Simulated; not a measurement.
Consider vertical energies of changing the electron count of C2H4OSSi, SMILES O=C[SiH]1CS1 (unnamed code's Python interface).

The script, `ip.py`:
```python
"""Vertical ionisation energy of C2H4OSSi."""

import logging
import sys

import dft as az

logging.basicConfig(stream=sys.stdout, format="%(name)s: %(message)s")
log = logging.getLogger("c2h4ossi")
log.setLevel(logging.INFO)

BASIS_SET = "6-31G*"
XC = "pbe0"


def total_energy(molecule, charge=0, unpaired=0):
    calc = molecule.calculation().basis(gaussian=BASIS_SET).functional(XC)
    if charge:
        calc = calc.charge(charge)
    if unpaired:
        calc = calc.spin("collinear", total=unpaired)
    report = calc.run().report
    if report["published_state_doubts"]:
        print("  doubts:", report["published_state_doubts"])
    return report["free_energy_ev"]


def main() -> None:
    mol = (
        az.Crystal.molecule()
        .atom("O", (-1.3672, 0.7371, 2.0413))
        .atom("C", (-0.8171, 1.1462, 1.0282))
        .atom("Si", (0.496, 0.082, 0.3343))
        .atom("C", (0.2547, -1.1717, -0.9007))
        .atom("S", (0.4617, 0.1898, -1.865))
        .atom("H", (-1.0298, 2.1095, 0.5059))
        .atom("H", (1.9683, 0.3843, 0.7062))
        .atom("H", (0.9482, -1.9633, -0.9969))
        .atom("H", (-0.8262, -1.5602, -0.8704))
    )

    # delta-SCF style differences, no relaxation
    parent = total_energy(mol, 0, 0)
    cation = total_energy(mol, 1, 1)
    log.info(f"E(N)   = {parent:.5f} eV")
    log.info(f"E(N-1) = {cation:.5f} eV  (1 unpaired)")
    log.info(f"vertical ionisation energy {cation - parent:.3f} eV")


if __name__ == "__main__":
    main()
```

What does it cost to change the electron count at this fixed geometry?

At this unrelaxed geometry removing an electron costs 8.66 eV.

What the script printed:

```console
$ python ip.py
c2h4ossi: E(N)   = -22884.57371 eV
c2h4ossi: E(N-1) = -22875.90898 eV  (1 unpaired)
c2h4ossi: vertical ionisation energy 8.665 eV
```

What to keep in mind:
- Total energies depend on the basis set; only differences at equal settings carry meaning.
- The geometry is a force-field or estimated start, not a minimum of this method, and the basis set is short of its limit. All parts are taken at fixed geometry, without zero-point energy. At an unrelaxed start these energies can be a whole eV from those at the minimum, and a small affinity can change sign.
- Run time: 12 s on 1 thread of Arm Neoverse V2, on a shared host, peak memory 0.29 GiB.
